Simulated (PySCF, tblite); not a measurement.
# C2H14GeOSi3: geometry, infrared bands and NMR shifts

What infrared bands and NMR shifts should C2H14GeOSi3 (`CC[O][GeH2][SiH2][SiH2][SiH3]`) show?

The runs use tblite 0.8.0 and PySCF 2.14.0, with density-fitted response routines of our own; the level of theory stands in each step. All values are computed, except where a source is named. Atoms are numbered from 0 throughout.

**1. The molecule as given**

21 atoms, charge 0, multiplicity 1; geometry from: force field or distance geometry start.

Bonds of the start (Å): C0–C1 1.52, C1–O2 1.40, O2–Ge3 1.80, Ge3–Si4 2.32, Si4–Si5 2.22, Si5–Si6 2.23, C0–H7 1.11, C0–H8 1.11, C0–H9 1.11, C1–H10 1.11, C1–H11 1.12, Ge3–H12 1.56, Ge3–H13 1.54, Si4–H14 1.48, Si4–H15 1.47, Si5–H16 1.48, Si5–H17 1.47, Si6–H18 1.48, Si6–H19 1.47, Si6–H20 1.47.

**2. Geometry optimisation with GFN2-xTB**

The job: settings as JSON, then the geometry in Å.

```
{"job": {"kind": "relax", "xc": "GFN2-xTB", "basis": "xTB"}, "charge": 0, "multiplicity": 1}
C     -2.922700     0.746600     1.129300
C     -1.927300     0.274400     0.088800
O     -1.531700     1.349700    -0.707900
Ge    -0.303100     0.772700    -1.888600
Si     1.804900     1.291500    -1.083200
Si     2.121000     0.295600     0.877100
Si     1.870300    -1.903700     0.622800
H     -3.822100     1.167100     0.626100
H     -3.236500    -0.103000     1.776200
H     -2.481400     1.536900     1.771600
H     -2.404500    -0.529300    -0.515200
H     -1.050300    -0.151500     0.644700
H     -0.408700    -0.768900    -2.068100
H     -0.514400     1.462800    -3.249100
H      1.917300     2.758600    -0.926500
H      2.814900     0.819600    -2.033800
H      3.485300     0.587200     1.366700
H      1.136700     0.792000     1.846400
H      2.065400    -2.571700     1.927400
H      2.864800    -2.399700    -0.335100
H      0.513000    -2.182000     0.130000
```

Launch:

```
$ OMP_NUM_THREADS=1 python probes_run.py task.json out
```

This one command runs all jobs of the session in turn.

Standard output:

```text
step      E/eV     max force
  0    -614.30895    1.509
  1    -614.44749    0.765
  2    -614.53278    0.537
  3    -614.57585    0.529
  4    -614.65589    0.555
  5    -614.70947    0.607
  6    -614.74773    0.434
  7    -614.76994    0.346
  8    -614.78822    0.278
  9    -614.80334    0.272
 10    -614.81570    0.257
 11    -614.82545    0.223
 12    -614.83377    0.217
 13    -614.84042    0.187
 14    -614.84482    0.156
 15    -614.84738    0.133
 16    -614.84943    0.137
 17    -614.85182    0.154
 18    -614.85483    0.193
 19    -614.85838    0.180
 20    -614.86210    0.134
 21    -614.86568    0.146
 22    -614.86899    0.153
 23    -614.87180    0.131
 24    -614.87408    0.119
 25    -614.87607    0.088
 26    -614.87792    0.093
 27    -614.87970    0.105
 28    -614.88131    0.114
 29    -614.88274    0.103
 30    -614.88419    0.071
 31    -614.88580    0.099
 32    -614.88755    0.125
 33    -614.88931    0.143
 34    -614.89094    0.111
 35    -614.89239    0.083
 36    -614.89381    0.083
 37    -614.89503    0.099
 38    -614.89582    0.092
 39    -614.89630    0.051
 40    -614.89665    0.047
 41    -614.89700    0.060
 42    -614.89742    0.071
 43    -614.89788    0.065
 44    -614.89836    0.065
 45    -614.89889    0.059
 46    -614.89954    0.070
 47    -614.90033    0.082
 48    -614.90115    0.074
 49    -614.90183    0.076
 50    -614.90232    0.047
 51    -614.90276    0.051
 52    -614.90332    0.065
 53    -614.90403    0.091
 54    -614.90474    0.082
 55    -614.90532    0.051
 56    -614.90587    0.060
 57    -614.90650    0.078
 58    -614.90719    0.088
 59    -614.90781    0.065
 60    -614.90831    0.059
 61    -614.90886    0.072
 62    -614.90966    0.121
 63    -614.91083    0.144
 64    -614.91232    0.105
 65    -614.91315    0.057
 66    -614.91357    0.044
 67    -614.91405    0.055
 68    -614.91462    0.069
 69    -614.91523    0.073
 70    -614.91581    0.073
 71    -614.91635    0.067
 72    -614.91685    0.053
 73    -614.91717    0.041
 74    -614.91738    0.039
 75    -614.91760    0.037
 76    -614.91787    0.050
 77    -614.91813    0.040
 78    -614.91832    0.026
 79    -614.91845    0.025
 80    -614.91858    0.028
 81    -614.91876    0.038
 82    -614.91902    0.039
 83    -614.91928    0.029
 84    -614.91948    0.041
 85    -614.91964    0.032
 86    -614.91981    0.034
 87    -614.92000    0.031
 88    -614.92018    0.029
 89    -614.92035    0.029
 90    -614.92051    0.031
 91    -614.92069    0.033
 92    -614.92087    0.034
 93    -614.92100    0.022
 94    -614.92110    0.023
 95    -614.92119    0.019
 96    -614.92127    0.018
 97    -614.92134    0.015
 98    -614.92141    0.018
 99    -614.92147    0.021
100    -614.92154    0.018
101    -614.92160    0.016
102    -614.92167    0.018
103    -614.92175    0.023
104    -614.92186    0.027
105    -614.92199    0.026
106    -614.92207    0.018
107    -614.92212    0.017
108    -614.92217    0.018
109    -614.92224    0.024
110    -614.92234    0.024
111    -614.92244    0.020
112    -614.92252    0.019
113    -614.92258    0.021
114    -614.92265    0.020
115    -614.92275    0.024
116    -614.92287    0.028
117    -614.92299    0.029
118    -614.92311    0.028
119    -614.92325    0.033
120    -614.92347    0.035
121    -614.92376    0.047
122    -614.92410    0.053
123    -614.92441    0.048
124    -614.92473    0.045
125    -614.92508    0.047
126    -614.92551    0.052
127    -614.92595    0.061
128    -614.92634    0.052
129    -614.92666    0.038
130    -614.92688    0.057
131    -614.92715    0.049
132    -614.92743    0.037
133    -614.92782    0.027
134    -614.92794    0.030
135    -614.92814    0.026
136    -614.92833    0.023
137    -614.92845    0.029
138    -614.92857    0.025
139    -614.92872    0.025
140    -614.92885    0.027
141    -614.92900    0.028
142    -614.92912    0.025
143    -614.92922    0.020
144    -614.92929    0.023
145    -614.92938    0.021
146    -614.92946    0.021
147    -614.92954    0.017
148    -614.92961    0.018
149    -614.92970    0.020
150    -614.92984    0.026
151    -614.93007    0.041
152    -614.93040    0.047
153    -614.93074    0.043
154    -614.93098    0.033
155    -614.93113    0.026
156    -614.93127    0.028
157    -614.93144    0.033
158    -614.93160    0.041
159    -614.93177    0.038
160    -614.93191    0.026
161    -614.93208    0.029
162    -614.93221    0.030
163    -614.93244    0.035
164    -614.93260    0.032
165    -614.93274    0.027
166    -614.93287    0.030
167    -614.93307    0.039
168    -614.93333    0.047
169    -614.93360    0.044
170    -614.93379    0.032
171    -614.93392    0.025
172    -614.93399    0.018
173    -614.93405    0.015
174    -614.93409    0.015
175    -614.93413    0.015
176    -614.93416    0.015
177    -614.93421    0.018
178    -614.93426    0.020
179    -614.93429    0.016
180    -614.93432    0.012
181    -614.93434    0.012
182    -614.93436    0.012
183    -614.93438    0.014
184    -614.93441    0.015
185    -614.93443    0.011
186    -614.93445    0.011
187    -614.93447    0.009
```

Relaxation path: (not every step is listed)

```tsv
step	energy from step 0 (eV)	largest force (eV/Å)
0	0.0000	1.5090
1	-0.1385	0.7647
2	-0.2238	0.5372
3	-0.2669	0.5286
4	-0.3469	0.5547
5	-0.4005	0.6074
6	-0.4388	0.4345
7	-0.4610	0.3457
8	-0.4793	0.2781
25	-0.5671	0.0879
42	-0.5885	0.0707
59	-0.5989	0.0651
76	-0.6089	0.0498
93	-0.6121	0.0217
110	-0.6134	0.0236
127	-0.6170	0.0607
144	-0.6203	0.0234
161	-0.6231	0.0295
178	-0.6253	0.0202
182	-0.6254	0.0122
183	-0.6254	0.0140
184	-0.6255	0.0147
185	-0.6255	0.0114
186	-0.6255	0.0106
187	-0.6255	0.0086
```

Close pairs (by a distance rule), those that changed most:

```tsv
bond	before (Å)	after (Å)	change (Å)
Si4–Si5	2.221	2.332	+0.111
Si5–Si6	2.228	2.322	+0.094
Ge3–Si4	2.315	2.359	+0.044
Ge3–H13	1.540	1.513	-0.027
C0–H7	1.113	1.087	-0.027
C0–H8	1.113	1.087	-0.026
O2–Ge3	1.799	1.775	-0.024
C0–H9	1.110	1.087	-0.023
```

The final coordinates are the input of the step that follows.

**3. Infrared spectrum with GFN2-xTB**

The job: settings as JSON, then the geometry in Å.

```
{"job": {"kind": "ir", "xc": "GFN2-xTB", "basis": "xTB"}, "charge": 0, "multiplicity": 1}
C     -2.790591     0.876291     1.060602
C     -1.723787     0.142535     0.260262
O     -1.661210     0.675093    -1.034291
Ge    -0.249575     0.720688    -2.109773
Si     1.627039     1.536086    -0.934780
Si     2.207364     0.186053     0.876135
Si     1.660292    -2.057853     0.632026
H     -3.749288     0.789348     0.556668
H     -2.869490     0.451167     2.057896
H     -2.536976     1.930867     1.136497
H     -1.967736    -0.926850     0.209440
H     -0.753508     0.235000     0.775160
H     -0.119297    -0.689415    -2.713180
H     -0.934571     1.508773    -3.204883
H      1.338402     2.933731    -0.580851
H      2.713582     1.617304    -1.918713
H      3.644644     0.349144     1.149820
H      1.575147     0.726520     2.095017
H      1.185392    -2.673575     1.873321
H      2.799896    -2.857223     0.176072
H      0.595350    -2.228713    -0.362915
```

Standard output:

```text
mode    cm-1     km/mol
  1     -18.0      0.17
  2      12.5      0.23
  3      31.9      1.13
  4      66.3      0.33
  5      71.6      0.15
  6      79.5      0.46
  7      97.8      3.16
  8     128.2      2.99
  9     181.1      4.29
 10     227.3      5.07
 11     298.1     18.20
 12     304.8     35.98
 13     321.9     13.19
 14     348.7     15.92
 15     358.1     13.31
 16     401.6     23.51
 17     442.3     13.23
 18     449.9      3.53
 19     487.6     10.15
 20     536.2    199.43
 21     544.8     23.27
 22     562.9     32.98
 23     575.1    656.28
 24     630.9     48.78
 25     643.6    265.26
 26     688.0    225.47
 27     780.1    380.94
 28     797.8    329.37
 29     814.7    126.96
 30     816.2    113.18
 31     830.1     38.63
 32     839.8    296.23
 33     857.8    192.96
 34     946.6     25.89
 35    1082.9     29.51
 36    1120.8     82.60
 37    1147.0     18.67
 38    1272.4      0.92
 39    1349.8     15.75
 40    1398.3     12.11
 41    1476.2      2.20
 42    1489.4      6.39
 43    1496.5      1.95
 44    1702.2    508.50
 45    1897.3    639.72
 46    2130.1    158.95
 47    2159.9    191.53
 48    2178.5    301.12
 49    2199.5    286.78
 50    2214.5    347.21
 51    2241.2    473.66
 52    2242.6    198.43
 53    2814.9    123.59
 54    2884.0     52.43
 55    3035.6     22.16
 56    3039.2     32.76
 57    3050.7     19.31
```

Which atoms move in the most intense modes:

```tsv
cm⁻¹	km/mol	atoms
575	656.3	H15 27 %, H16 26 %
780	380.9	H19 26 %, H18 25 %, H20 23 %
798	329.4	H15 38 %, H14 37 %
1702	508.5	H12 95 %
1897	639.7	H13 95 %
2178	301.1	H14 93 %
2214	347.2	H20 94 %
2241	473.7	H18 59 %, H19 35 %
```

**4. Nuclear shieldings: PBE0/pcSseg-1**

Same as in step 3 but for these lines:

```diff
@@ -1,2 +1,2 @@
-{"job": {"kind": "ir", "xc": "GFN2-xTB", "basis": "xTB"}, "charge": 0, "multiplicity": 1}
+{"job": {"kind": "nmr", "xc": "PBE0", "basis": "pcSseg-1"}, "charge": 0, "multiplicity": 1}
 C     -2.790591     0.876291     1.060602
```

Level: GIAO PBE0/pcSseg-1 NMR shielding, non-relativistic, gas phase.

Standard output:

```text
coarse grid: 76800 points
cycle   1  E = -3104.1119378473  dE = -4.306e-01  |g| = 1.111e+00  |ddm| = 4.048e+00
cycle   2  E = -3103.7749919624  dE =  3.369e-01  |g| = 1.684e+00  |ddm| = 2.143e+00
cycle   3  E = -3104.2345975230  dE = -4.596e-01  |g| = 3.280e-01  |ddm| = 1.784e+00
cycle   4  E = -3104.2531955186  dE = -1.860e-02  |g| = 7.715e-02  |ddm| = 2.780e-01
cycle   5  E = -3104.2538582110  dE = -6.627e-04  |g| = 1.448e-02  |ddm| = 6.789e-02
cycle   6  E = -3104.2538975179  dE = -3.931e-05  |g| = 4.232e-03  |ddm| = 1.903e-02
cycle   7  E = -3104.2539018567  dE = -4.339e-06  |g| = 8.913e-04  |ddm| = 4.463e-03
final grid: 157648 points
cycle   8  E = -3104.2538750440  dE = -9.995e-08  |g| = 1.005e-03  |ddm| = 3.508e-03
cycle   9  E = -3104.2538749291  dE =  1.149e-07  |g| = 1.242e-03  |ddm| = 2.056e-03
cycle  10  E = -3104.2538752833  dE = -3.542e-07  |g| = 1.609e-04  |ddm| = 1.166e-03
cycle  11  E = -3104.2538752880  dE = -4.695e-09  |g| = 2.380e-05  |ddm| = 1.244e-04
cycle  12  E = -3104.2538752881  dE = -8.822e-11  |g| = 2.962e-06  |ddm| = 2.600e-05
converged SCF energy = -3104.2538752881

GIAO shielding tensors (ppm)
atom      isotropic    diamagn.    paramagn.     s11        s22        s33       span
  0 C      164.959     247.730     -82.772    146.214    162.368    186.294     40.080
  1 C      118.526     248.613    -130.087     90.101    104.436    161.042     70.940
  2 O      313.377     403.403     -90.026    264.802    312.680    362.649     97.847
  3 Ge    1378.307    2758.171   -1379.864   1173.309   1311.797   1649.816    476.507
  4 Si     477.725     881.175    -403.450    461.560    480.664    490.950     29.390
  5 Si     478.440     881.333    -402.892    467.672    477.164    490.485     22.813
  6 Si     467.648     881.147    -413.499    460.736    464.312    477.896     17.160
  7 H       30.254      28.629       1.626     26.353     28.116     36.294      9.942
  8 H       30.874      29.554       1.320     26.628     28.320     37.673     11.045
  9 H       30.455      30.451       0.005     26.510     29.691     35.166      8.656
 10 H       27.733      33.163      -5.430     23.493     27.391     32.314      8.822
 11 H       28.419      36.539      -8.120     21.392     30.382     33.482     12.090
 12 H       25.927      30.104      -4.177     20.608     21.282     35.892     15.284
 13 H       26.232      29.085      -2.852     18.850     22.180     37.667     18.817
 14 H       28.021      28.934      -0.913     24.107     25.270     34.686     10.579
 15 H       28.378      28.901      -0.524     24.506     25.677     34.950     10.444
 16 H       27.951      29.236      -1.285     23.627     25.209     35.017     11.390
 17 H       28.026      30.713      -2.687     24.845     25.704     33.530      8.685
 18 H       28.148      29.760      -1.612     24.777     25.512     34.153      9.376
 19 H       28.126      29.407      -1.281     24.636     25.269     34.474      9.838
 20 H       27.850      31.276      -3.425     23.388     28.068     32.095      8.707
```

Run time: 95 s. Hardware: 1 thread of Arm Neoverse N1, shared host; peak memory 1.1 GiB.

Shifts follow as δ = σ(reference) − σ, with reference shieldings (ppm) from runs at the same level and on the same kind of geometry: 1H TMS 31.72, 13C TMS 186.9, 29Si TMS 349.2, 17O H2O 336.1, 73Ge GeMe4 1331. The references are single molecules in the gas phase, so shifts against H2O, NH3, PH3, H3PO4 or CFCl3 are not on the usual liquid scales and can be off by tens of ppm. Atoms listed in one row are averaged.

```tsv
atoms	environment	σ (ppm)	δ (ppm)
C1	sp3 CH2 bonded to O	118.5	68.4
C0	methyl carbon	165.0	22.0
H12, H13	hydrogen on a germanium bonded to O, Si	26.08	5.64
H16, H17	hydrogen on a silicon bonded to 2 Si	27.99	3.73
H18, H19, H20	hydrogen on a silicon bonded to Si	28.04	3.68
H10, H11	hydrogen on an sp3 CH2 bonded to O	28.08	3.64
H14, H15	hydrogen on a silicon bonded to Ge, Si	28.20	3.52
H7, H8, H9	hydrogen on a methyl carbon	30.53	1.19
O2	oxygen bonded to C, Ge	313.4	22.7
Ge3	germanium bonded to O, Si, 2 H	1378	-47
Si6	silicon bonded to Si, 3 H	467.6	-118.5
Si4	silicon bonded to Ge, Si, 2 H	477.7	-128.6
Si5	silicon bonded to 2 Si, 2 H	478.4	-129.3
```

Charges from the same density, by scheme (e):

```tsv
atoms	Mulliken	IAO	Hirshfeld	ESP fit
C0	-0.27	-0.42	-0.12	-0.58
C1	0.02	-0.02	0.00	0.50
O2	-0.72	-0.62	-0.24	-0.49
Ge3	0.31	0.59	0.31	0.30
Si4	0.19	0.14	0.15	0.11
Si5	-0.12	0.14	0.15	0.14
Si6	0.22	0.30	0.22	0.18
```

Mayer bond orders: C0–C1 1.07, C1–O2 0.92, O2–Ge3 0.80, Ge3–Si4 0.88, Si4–Si5 0.87, Si5–Si6 0.88.

**5. Outcome**

| quantity | value |
| --- | --- |
| strongest single infrared mode (GFN2-xTB) | 575 cm⁻¹, 656 km/mol |
| zero-point energy (GFN2-xTB) | 86.9 kcal/mol |
| 13C shifts against TMS (PBE0/pcSseg-1) | 68.4, 22.0 ppm |
| 1H shifts against TMS (PBE0/pcSseg-1, means over atoms taken as alike) | 5.64, 3.73, 3.68, 3.64, 3.52, 1.19 ppm |
| 17O shifts against H2O (PBE0/pcSseg-1) | 22.7 ppm |
| 73Ge shifts against GeMe4 (PBE0/pcSseg-1) | -47 ppm |
| 29Si shifts against TMS (PBE0/pcSseg-1) | -118.5, -128.6, -129.3 ppm |

What this shows: Relaxing lowered the energy by 0.626 eV in 187 steps; the close pair that moved most is Si4–Si5, from 2.221 to 2.332 Å. The lowest mode is slightly imaginary (18i cm⁻¹), a soft motion within the noise of the Hessian, so the minimum is not strictly shown. The strongest single mode, at 575 cm⁻¹, is spread over many atoms; the largest shares are those of H15, H16. GFN2-xTB is a fitted tight-binding method: band positions and strengths are rough. Its intensities can rank the bands wrongly. The most deshielded carbon is C1 (sp3 CH2 bonded to O), at 68.4 ppm: pulled downfield by the heteroatom. At PBE0/pcSseg-1: The widest tensor belongs to Ge3: span 477 ppm, with a paramagnetic part of -1380 ppm. Spin-orbit coupling is left out, which matters for shieldings and couplings at and beside the heavy atoms.
